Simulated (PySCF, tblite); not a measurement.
# ClGeH₄P: changes of charge

What do calculations give for the changes of charge of ClGeH₄P (`[PH2][GeH2][Cl]`)?

Programs: tblite 0.8.0 and PySCF 2.14.0, with routines of our own; each step states its level. All values are computed. Atoms count from 0.

## Step 1: The starting structure

7 atoms, charge 0, multiplicity 1; geometry from: start built from the parent or by distance geometry.

## Step 2: Relaxing the molecule with GFN2-xTB

The job: settings as JSON, then the geometry in Å.

```
{"job": {"kind": "relax", "xc": "GFN2-xTB", "basis": "xTB"}, "charge": 0, "multiplicity": 1}
P      1.318000    -0.265400    -0.330000
Ge    -0.890700     0.242400     0.065000
Cl    -1.992400    -1.124100    -1.190200
H      1.811800    -1.338700     0.436100
H      2.159400     0.889900    -0.351100
H     -1.187600     1.715100    -0.244800
H     -1.211900    -0.109300     1.560800
```

The run is started by

```sh
> OMP_NUM_THREADS=1 python redox_run.py task.json out
```

The driver reads the jobs from task.json and runs them one after another.

The program printed:

```text
step      E/eV     max force
  0    -300.61186    2.063
  1    -300.74463    1.990
  2    -301.33131    1.269
  3    -301.43412    1.471
  4    -301.49134    0.842
  5    -301.52771    0.243
  6    -301.53060    0.251
  7    -301.54450    0.295
  8    -301.55081    0.351
  9    -301.56245    0.354
 10    -301.56769    0.241
 11    -301.57135    0.191
 12    -301.57399    0.172
 13    -301.57782    0.208
 14    -301.58138    0.234
 15    -301.58399    0.164
 16    -301.58543    0.108
 17    -301.58621    0.097
 18    -301.58672    0.083
 19    -301.58716    0.062
 20    -301.58747    0.057
 21    -301.58766    0.049
 22    -301.58783    0.040
 23    -301.58806    0.047
 24    -301.58833    0.050
 25    -301.58856    0.044
 26    -301.58869    0.033
 27    -301.58879    0.038
 28    -301.58894    0.063
 29    -301.58923    0.086
 30    -301.58964    0.090
 31    -301.59004    0.071
 32    -301.59033    0.055
 33    -301.59058    0.056
 34    -301.59096    0.069
 35    -301.59182    0.116
 36    -301.59411    0.185
 37    -301.59061    0.594
 38    -301.59842    0.248
 39    -301.60067    0.129
 40    -301.59545    0.519
 41    -301.60306    0.047
 42    -301.60371    0.041
 43    -301.60413    0.074
 44    -301.60429    0.055
 45    -301.60470    0.041
 46    -301.60545    0.085
 47    -301.60684    0.062
 48    -301.60659    0.129
 49    -301.60735    0.048
 50    -301.60748    0.041
 51    -301.60771    0.043
 52    -301.60782    0.045
 53    -301.60814    0.051
 54    -301.60834    0.043
 55    -301.60855    0.027
 56    -301.60860    0.018
 57    -301.60862    0.010
 58    -301.60862    0.007
```

Along the way: (not every step is listed)

```
step  energy from step 0 (eV)  largest force (eV/Å)
   0                   0.0000                2.0627
   1                  -0.1328                1.9904
   2                  -0.7194                1.2687
   3                  -0.8223                1.4707
   4                  -0.8795                0.8416
   5                  -0.9159                0.2427
   6                  -0.9187                0.2513
   7                  -0.9326                0.2946
   8                  -0.9390                0.3511
  12                  -0.9621                0.1723
  16                  -0.9736                0.1080
  20                  -0.9756                0.0574
  24                  -0.9765                0.0505
  28                  -0.9771                0.0628
  32                  -0.9785                0.0554
  36                  -0.9823                0.1851
  40                  -0.9836                0.5187
  44                  -0.9924                0.0555
  48                  -0.9947                0.1291
  52                  -0.9960                0.0454
  53                  -0.9963                0.0507
  54                  -0.9965                0.0435
  55                  -0.9967                0.0274
  56                  -0.9967                0.0180
  57                  -0.9968                0.0099
  58                  -0.9968                0.0073
```

Distances of close pairs at the start and the end, largest changes first:

```
   bond  before (Å)  after (Å)  change (Å)
Ge1–Cl2       2.158      2.108      -0.050
 Ge1–H6       1.570      1.526      -0.044
  P0–H4       1.429      1.390      -0.040
  P0–H3       1.408      1.391      -0.017
 Ge1–H5       1.534      1.522      -0.012
 P0–Ge1       2.300      2.310      +0.010
```

The end geometry stands in the next job.

## Step 3: Vibrational analysis with GFN2-xTB

The job: settings as JSON, then the geometry in Å.

```
{"job": {"kind": "ir", "xc": "GFN2-xTB", "basis": "xTB"}, "charge": 0, "multiplicity": 1}
P      1.466119    -0.082892    -0.656572
Ge    -0.724317     0.240544     0.002318
Cl    -1.939082    -1.245368    -0.870441
H      1.543365    -1.296983     0.017178
H      1.966569     0.623245     0.430499
H     -1.277466     1.575517    -0.474098
H     -1.028521     0.195745     1.496961
```

The program printed:

```text
mode    cm-1     km/mol
  1      87.0     10.82
  2     109.7      3.89
  3     341.6     27.77
  4     351.2     22.71
  5     379.0     51.62
  6     578.3      7.76
  7     633.5    359.12
  8     710.0     98.93
  9     730.7     53.40
 10     833.5    323.44
 11    1115.2      7.16
 12    1769.8    238.19
 13    1849.4    438.16
 14    2256.9     77.91
 15    2318.2    130.95
ZPE 84.122  H(298)-E 102.327  G(298)-E 3.690 kJ/mol  S 330.83 J/(mol K)
```

Which atoms move in the most intense modes:

```
cm⁻¹  km/mol                      atoms
 634   359.1  H6 52 %, H5 25 %, H4 11 %
 710    98.9                    H4 80 %
 731    53.4           H3 71 %, H5 17 %
 834   323.4           H5 51 %, H6 45 %
1770   238.2           H6 77 %, H5 22 %
1849   438.2           H5 77 %, H6 22 %
2257    77.9           H3 55 %, H4 43 %
2318   130.9           H4 54 %, H3 42 %
```

## Step 4: Single point (ClGeH₄P): wB97X-D3(BJ)/ma-def2-TZVP

Geometry: GFN2-xTB.

Settings changed since step 3:

```diff
@@ -1,2 +1,2 @@
-{"job": {"kind": "ir", "xc": "GFN2-xTB", "basis": "xTB"}, "charge": 0, "multiplicity": 1}
+{"job": {"kind": "sp", "xc": "wB97X", "basis": "ma-def2-TZVP", "d3": "d3bj", "grid": 2}, "charge": 0, "multiplicity": 1}
 P      1.466119    -0.082892    -0.656572
```

The program printed:

```text
coarse grid: 30032 points
cycle   1  E = -2880.9531535987  dE = -5.432e-01  |g| = 6.961e-01  |ddm| = 1.911e+00
cycle   2  E = -2880.9683627727  dE = -1.521e-02  |g| = 7.351e-01  |ddm| = 6.966e-01
cycle   3  E = -2881.0161888122  dE = -4.783e-02  |g| = 3.341e-02  |ddm| = 3.125e-01
cycle   4  E = -2881.0166112278  dE = -4.224e-04  |g| = 1.476e-02  |ddm| = 5.050e-02
cycle   5  E = -2881.0166930540  dE = -8.183e-05  |g| = 4.197e-03  |ddm| = 1.949e-02
cycle   6  E = -2881.0167018567  dE = -8.803e-06  |g| = 8.413e-04  |ddm| = 7.997e-03
final grid: 58200 points
cycle   7  E = -2881.0167318175  dE = -5.855e-07  |g| = 3.964e-04  |ddm| = 2.085e-03
cycle   8  E = -2881.0167319150  dE = -9.752e-08  |g| = 2.039e-04  |ddm| = 8.143e-04
cycle   9  E = -2881.0167319320  dE = -1.697e-08  |g| = 7.745e-05  |ddm| = 2.901e-04
cycle  10  E = -2881.0167319379  dE = -5.969e-09  |g| = 2.693e-05  |ddm| = 2.790e-04
converged SCF energy = -2881.0167319379
```

Run time: 4.3 s. Hardware: 1 thread of AMD EPYC 9R45, shared host.

## Step 5: Single point (ClGeH4P+ (doublet)): wB97X-D3(BJ)/ma-def2-TZVP

Geometry: GFN2-xTB, that of another charge or spin state.

Settings changed since step 4:

```diff
@@ -1,2 +1,2 @@
-{"job": {"kind": "sp", "xc": "wB97X", "basis": "ma-def2-TZVP", "d3": "d3bj", "grid": 2}, "charge": 0, "multiplicity": 1}
+{"job": {"kind": "sp", "xc": "wB97X", "basis": "ma-def2-TZVP", "d3": "d3bj", "grid": 2}, "charge": 1, "multiplicity": 2}
 P      1.466119    -0.082892    -0.656572
```

The program printed:

```text
final grid: 58200 points
cycle   1  E = -2880.6337117437  dE = -2.558e-02  |g| = 1.199e-01  |ddm| = 3.957e-01
cycle   2  E = -2880.6383793068  dE = -4.668e-03  |g| = 9.133e-02  |ddm| = 2.049e-01
cycle   3  E = -2880.6413784056  dE = -2.999e-03  |g| = 1.540e-02  |ddm| = 7.070e-02
cycle   4  E = -2880.6415797898  dE = -2.014e-04  |g| = 7.619e-03  |ddm| = 1.652e-02
cycle   5  E = -2880.6417379782  dE = -1.582e-04  |g| = 4.073e-03  |ddm| = 1.871e-02
cycle   6  E = -2880.6418125729  dE = -7.459e-05  |g| = 2.258e-03  |ddm| = 1.397e-02
cycle   7  E = -2880.6418518810  dE = -3.931e-05  |g| = 1.669e-03  |ddm| = 1.158e-02
cycle   8  E = -2880.6418747632  dE = -2.288e-05  |g| = 7.823e-04  |ddm| = 1.187e-02
cycle   9  E = -2880.6418806025  dE = -5.839e-06  |g| = 4.320e-04  |ddm| = 6.001e-03
cycle  10  E = -2880.6418822046  dE = -1.602e-06  |g| = 2.712e-04  |ddm| = 2.710e-03
cycle  11  E = -2880.6418828400  dE = -6.354e-07  |g| = 1.378e-04  |ddm| = 1.961e-03
cycle  12  E = -2880.6418830281  dE = -1.881e-07  |g| = 6.774e-05  |ddm| = 9.682e-04
cycle  13  E = -2880.6418830655  dE = -3.745e-08  |g| = 4.286e-05  |ddm| = 4.302e-04
cycle  14  E = -2880.6418830798  dE = -1.423e-08  |g| = 2.937e-05  |ddm| = 2.209e-04
cycle  15  E = -2880.6418830871  dE = -7.394e-09  |g| = 1.893e-05  |ddm| = 1.773e-04
converged SCF energy = -2880.6418830871
```

Run time: 9.3 s. Hardware: 1 thread of AMD EPYC 9R45, shared host; peak memory 0.64 GiB.

## Step 6: Relaxing the molecule with GFN2-xTB

This step treats ClGeH4P+ (doublet), labelled `[PH2+][GeH2][Cl]` (the label fixes atoms and charge, not where charge and spin sit).

The job: settings as JSON, then the geometry in Å.

```
{"job": {"kind": "relax", "xc": "GFN2-xTB", "basis": "xTB"}, "charge": 1, "multiplicity": 2}
P      1.482400    -0.089000    -0.661900
Ge    -0.735000     0.249200    -0.020700
Cl    -1.921600    -1.253000    -0.867300
H      1.540900    -1.282400    -0.003400
H      1.963300     0.619400     0.441800
H     -1.288500     1.573800    -0.482900
H     -1.028100     0.201600     1.486000
```

The program printed:

```text
step      E/eV     max force
  0    -287.97681    1.185
  1    -288.01424    0.971
  2    -288.07929    0.637
  3    -288.10881    0.796
  4    -288.14626    0.778
  5    -288.17277    0.575
  6    -288.18794    0.438
  7    -288.19745    0.412
  8    -288.20569    0.278
  9    -288.21015    0.163
 10    -288.21271    0.140
 11    -288.21489    0.189
 12    -288.21673    0.180
 13    -288.21854    0.162
 14    -288.21998    0.127
 15    -288.22146    0.124
 16    -288.22309    0.144
 17    -288.22432    0.103
 18    -288.22489    0.057
 19    -288.22512    0.042
 20    -288.22533    0.050
 21    -288.22567    0.061
 22    -288.22610    0.066
 23    -288.22645    0.046
 24    -288.22661    0.031
 25    -288.22668    0.031
 26    -288.22676    0.035
 27    -288.22691    0.050
 28    -288.22717    0.070
 29    -288.22747    0.067
 30    -288.22767    0.038
 31    -288.22775    0.025
 32    -288.22779    0.023
 33    -288.22784    0.026
 34    -288.22792    0.031
 35    -288.22798    0.022
 36    -288.22801    0.012
 37    -288.22802    0.007
```

Step by step: (not every step is listed)

```
step  energy from step 0 (eV)  largest force (eV/Å)
   0                   0.0000                1.1846
   1                  -0.0374                0.9714
   2                  -0.1025                0.6369
   3                  -0.1320                0.7959
   4                  -0.1694                0.7781
   5                  -0.1960                0.5753
   6                  -0.2111                0.4379
   7                  -0.2206                0.4118
   8                  -0.2289                0.2778
  10                  -0.2359                0.1400
  12                  -0.2399                0.1801
  14                  -0.2432                0.1266
  16                  -0.2463                0.1439
  18                  -0.2481                0.0571
  20                  -0.2485                0.0501
  22                  -0.2493                0.0663
  24                  -0.2498                0.0308
  26                  -0.2500                0.0351
  28                  -0.2504                0.0699
  30                  -0.2509                0.0380
  32                  -0.2510                0.0231
  33                  -0.2510                0.0260
  34                  -0.2511                0.0306
  35                  -0.2512                0.0222
  36                  -0.2512                0.0121
  37                  -0.2512                0.0075
```

Close pairs (by a distance rule), those that changed most:

```
   bond  before (Å)  after (Å)  change (Å)
 P0–Ge1       2.333      2.420      +0.087
Ge1–Cl2       2.093      2.057      -0.036
  P0–H3       1.364      1.397      +0.033
 Ge1–H6       1.536      1.527      -0.009
  P0–H4       1.397      1.397      +0.000
 Ge1–H5       1.508      1.508      +0.000
```

The end geometry stands in the next job.

## Step 7: Vibrational analysis with GFN2-xTB

The job: settings as JSON, then the geometry in Å.

```
{"job": {"kind": "ir", "xc": "GFN2-xTB", "basis": "xTB"}, "charge": 1, "multiplicity": 2}
P      1.406625    -0.049734    -0.501603
Ge    -0.953482     0.253032    -0.060743
Cl    -2.072582    -1.276053    -0.860689
H      1.714830    -1.344769    -0.076542
H      2.053229     0.640363     0.527039
H     -1.280983     1.624221    -0.596799
H     -0.854302     0.172558     1.461026
```

The program printed:

```text
mode    cm-1     km/mol
  1      48.9     15.12
  2     108.1      6.76
  3     232.2      0.20
  4     308.3     40.10
  5     407.1     21.82
  6     419.5      7.39
  7     432.9    109.37
  8     534.5      2.93
  9     590.7    160.36
 10     744.2    131.85
 11    1004.0     29.76
 12    1757.9     70.61
 13    1923.4    135.46
 14    2253.1      6.10
 15    2303.3     20.05
ZPE 78.164  H(298)-E 98.189  G(298)-E -5.504 kJ/mol  S 347.79 J/(mol K)
```

Which atoms move in the most intense modes:

```
cm⁻¹  km/mol                               atoms
 308    40.1  H5 31 %, H6 28 %, H3 18 %, P0 14 %
 407    21.8         Cl2 45 %, H3 20 %, Ge1 19 %
 433   109.4           H4 38 %, H3 22 %, H5 11 %
 591   160.4                    H5 67 %, H6 25 %
 744   131.8                    H5 51 %, H6 47 %
1004    29.8                    H4 48 %, H3 48 %
1758    70.6                             H6 94 %
1923   135.5                             H5 94 %
```

## Step 8: Single point (ClGeH₄P): wB97X-D3(BJ)/ma-def2-TZVP

Geometry: GFN2-xTB, that of another charge or spin state.

Settings changed since step 7:

```diff
@@ -1,2 +1,2 @@
-{"job": {"kind": "ir", "xc": "GFN2-xTB", "basis": "xTB"}, "charge": 1, "multiplicity": 2}
+{"job": {"kind": "sp", "xc": "wB97X", "basis": "ma-def2-TZVP", "d3": "d3bj", "grid": 2}, "charge": 0, "multiplicity": 1}
 P      1.406625    -0.049734    -0.501603
```

The program printed:

```text
coarse grid: 30032 points
cycle   1  E = -2880.9320410163  dE = -5.581e-01  |g| = 7.050e-01  |ddm| = 1.942e+00
cycle   2  E = -2880.9486742516  dE = -1.663e-02  |g| = 7.478e-01  |ddm| = 7.081e-01
cycle   3  E = -2880.9977657858  dE = -4.909e-02  |g| = 3.373e-02  |ddm| = 3.160e-01
cycle   4  E = -2880.9982206408  dE = -4.549e-04  |g| = 1.389e-02  |ddm| = 5.425e-02
cycle   5  E = -2880.9983053212  dE = -8.468e-05  |g| = 4.427e-03  |ddm| = 2.168e-02
cycle   6  E = -2880.9983149420  dE = -9.621e-06  |g| = 8.782e-04  |ddm| = 9.421e-03
final grid: 58200 points
cycle   7  E = -2880.9983246272  dE = -6.612e-07  |g| = 4.249e-04  |ddm| = 2.702e-03
cycle   8  E = -2880.9983247488  dE = -1.215e-07  |g| = 2.373e-04  |ddm| = 1.138e-03
cycle   9  E = -2880.9983247710  dE = -2.220e-08  |g| = 9.326e-05  |ddm| = 4.039e-04
cycle  10  E = -2880.9983247811  dE = -1.010e-08  |g| = 2.935e-05  |ddm| = 4.985e-04
cycle  11  E = -2880.9983247813  dE = -1.905e-10  |g| = 6.687e-06  |ddm| = 4.127e-05
converged SCF energy = -2880.9983247813
```

It took 4.1 s on 1 thread of AMD EPYC 9R45, shared host.

## Step 9: Single point (ClGeH4P+ (doublet), [PH2+][GeH2][Cl]): wB97X-D3(BJ)/ma-def2-TZVP

Geometry: GFN2-xTB.

Settings changed since step 8:

```diff
@@ -1,2 +1,2 @@
-{"job": {"kind": "sp", "xc": "wB97X", "basis": "ma-def2-TZVP", "d3": "d3bj", "grid": 2}, "charge": 0, "multiplicity": 1}
+{"job": {"kind": "sp", "xc": "wB97X", "basis": "ma-def2-TZVP", "d3": "d3bj", "grid": 2}, "charge": 1, "multiplicity": 2}
 P      1.406625    -0.049734    -0.501603
```

The program printed:

```text
final grid: 58200 points
cycle   1  E = -2880.6634668218  dE = -3.357e-02  |g| = 1.250e-01  |ddm| = 4.244e-01
cycle   2  E = -2880.6689590523  dE = -5.492e-03  |g| = 8.060e-02  |ddm| = 1.978e-01
cycle   3  E = -2880.6711465535  dE = -2.188e-03  |g| = 1.293e-02  |ddm| = 6.051e-02
cycle   4  E = -2880.6712618591  dE = -1.153e-04  |g| = 6.468e-03  |ddm| = 1.298e-02
cycle   5  E = -2880.6713203591  dE = -5.850e-05  |g| = 2.400e-03  |ddm| = 1.077e-02
cycle   6  E = -2880.6713386859  dE = -1.833e-05  |g| = 1.079e-03  |ddm| = 6.890e-03
cycle   7  E = -2880.6713432957  dE = -4.610e-06  |g| = 6.423e-04  |ddm| = 3.172e-03
cycle   8  E = -2880.6713456329  dE = -2.337e-06  |g| = 2.782e-04  |ddm| = 2.969e-03
cycle   9  E = -2880.6713461235  dE = -4.906e-07  |g| = 1.142e-04  |ddm| = 1.440e-03
cycle  10  E = -2880.6713461864  dE = -6.289e-08  |g| = 5.922e-05  |ddm| = 4.214e-04
cycle  11  E = -2880.6713462021  dE = -1.574e-08  |g| = 2.162e-05  |ddm| = 2.301e-04
cycle  12  E = -2880.6713462047  dE = -2.566e-09  |g| = 7.666e-06  |ddm| = 9.739e-05
converged SCF energy = -2880.6713462047
```

Wall time 7.6 s (1 thread of AMD EPYC 9R45, shared host); peak memory 0.64 GiB.

## Step 10: Single point (ClGeH4P): wB97X-D3(BJ)/ma-def2-TZVP in acetonitrile

Geometry: GFN2-xTB.

The job: settings as JSON, then the geometry in Å.

```
{"job": {"kind": "sp", "xc": "wB97X", "basis": "ma-def2-TZVP", "d3": "d3bj", "grid": 2, "solvent": "acetonitrile"}, "charge": 0, "multiplicity": 1}
P      1.466119    -0.082892    -0.656572
Ge    -0.724317     0.240544     0.002318
Cl    -1.939082    -1.245368    -0.870441
H      1.543365    -1.296983     0.017178
H      1.966569     0.623245     0.430499
H     -1.277466     1.575517    -0.474098
H     -1.028521     0.195745     1.496961
```

The program printed:

```text
final grid: 58200 points
cycle   1  E = -2881.0204630480  dE = -5.965e-04  |g| = 1.281e-02  |ddm| = 7.281e-02
cycle   2  E = -2881.0205379892  dE = -7.494e-05  |g| = 7.109e-03  |ddm| = 3.243e-02
cycle   3  E = -2881.0205521208  dE = -1.413e-05  |g| = 3.039e-03  |ddm| = 9.037e-03
cycle   4  E = -2881.0205560249  dE = -3.904e-06  |g| = 1.370e-03  |ddm| = 6.642e-03
cycle   5  E = -2881.0205567029  dE = -6.780e-07  |g| = 2.293e-04  |ddm| = 3.271e-03
cycle   6  E = -2881.0205567308  dE = -2.793e-08  |g| = 5.274e-05  |ddm| = 6.296e-04
cycle   7  E = -2881.0205567333  dE = -2.502e-09  |g| = 1.334e-05  |ddm| = 2.225e-04
converged SCF energy = -2881.0205567333
```

Run time: 3.4 s. Hardware: 1 thread of AMD EPYC 9R45, shared host; peak memory 0.64 GiB.

## Step 11: Single point (ClGeH4P+ (doublet), [PH2+][GeH2][Cl]): wB97X-D3(BJ)/ma-def2-TZVP in acetonitrile

Geometry: GFN2-xTB.

The job: settings as JSON, then the geometry in Å.

```
{"job": {"kind": "sp", "xc": "wB97X", "basis": "ma-def2-TZVP", "d3": "d3bj", "grid": 2, "solvent": "acetonitrile"}, "charge": 1, "multiplicity": 2}
P      1.406625    -0.049734    -0.501603
Ge    -0.953482     0.253032    -0.060743
Cl    -2.072582    -1.276053    -0.860689
H      1.714830    -1.344769    -0.076542
H      2.053229     0.640363     0.527039
H     -1.280983     1.624221    -0.596799
H     -0.854302     0.172558     1.461026
```

The program printed:

```text
final grid: 58200 points
cycle   1  E = -2880.7669612676  dE = -2.105e-03  |g| = 1.926e-02  |ddm| = 9.611e-02
cycle   2  E = -2880.7673032218  dE = -3.420e-04  |g| = 1.139e-02  |ddm| = 4.001e-02
cycle   3  E = -2880.7673933487  dE = -9.013e-05  |g| = 4.678e-03  |ddm| = 1.252e-02
cycle   4  E = -2880.7674380642  dE = -4.472e-05  |g| = 2.906e-03  |ddm| = 1.025e-02
cycle   5  E = -2880.7674594946  dE = -2.143e-05  |g| = 1.336e-03  |ddm| = 7.260e-03
cycle   6  E = -2880.7674700744  dE = -1.058e-05  |g| = 7.356e-04  |ddm| = 5.220e-03
cycle   7  E = -2880.7674740758  dE = -4.001e-06  |g| = 2.169e-04  |ddm| = 4.428e-03
cycle   8  E = -2880.7674743158  dE = -2.400e-07  |g| = 8.198e-05  |ddm| = 9.924e-04
cycle   9  E = -2880.7674743432  dE = -2.740e-08  |g| = 2.479e-05  |ddm| = 3.644e-04
cycle  10  E = -2880.7674743451  dE = -1.947e-09  |g| = 8.932e-06  |ddm| = 9.135e-05
converged SCF energy = -2880.7674743451
```

Run time: 7 s. Hardware: 1 thread of AMD EPYC 9R45, shared host; peak memory 0.64 GiB.

## Step 12: Single point (ClGeH4P): wB97X-D3(BJ)/ma-def2-TZVP in dichloromethane

Geometry: GFN2-xTB.

The job: settings as JSON, then the geometry in Å.

```
{"job": {"kind": "sp", "xc": "wB97X", "basis": "ma-def2-TZVP", "d3": "d3bj", "grid": 2, "solvent": "dichloromethane"}, "charge": 0, "multiplicity": 1}
P      1.466119    -0.082892    -0.656572
Ge    -0.724317     0.240544     0.002318
Cl    -1.939082    -1.245368    -0.870441
H      1.543365    -1.296983     0.017178
H      1.966569     0.623245     0.430499
H     -1.277466     1.575517    -0.474098
H     -1.028521     0.195745     1.496961
```

The program printed:

```text
final grid: 58200 points
cycle   1  E = -2881.0199568242  dE = -4.550e-04  |g| = 1.130e-02  |ddm| = 6.409e-02
cycle   2  E = -2881.0200098361  dE = -5.301e-05  |g| = 6.386e-03  |ddm| = 2.749e-02
cycle   3  E = -2881.0200201818  dE = -1.035e-05  |g| = 2.515e-03  |ddm| = 7.456e-03
cycle   4  E = -2881.0200226114  dE = -2.430e-06  |g| = 1.145e-03  |ddm| = 5.072e-03
cycle   5  E = -2881.0200230716  dE = -4.602e-07  |g| = 1.973e-04  |ddm| = 2.637e-03
cycle   6  E = -2881.0200230917  dE = -2.005e-08  |g| = 4.344e-05  |ddm| = 5.160e-04
cycle   7  E = -2881.0200230934  dE = -1.719e-09  |g| = 1.092e-05  |ddm| = 1.752e-04
converged SCF energy = -2881.0200230934
```

Wall time 3.4 s (1 thread of AMD EPYC 9R45, shared host); peak memory 0.64 GiB.

(Continued in part 2 of 4.)
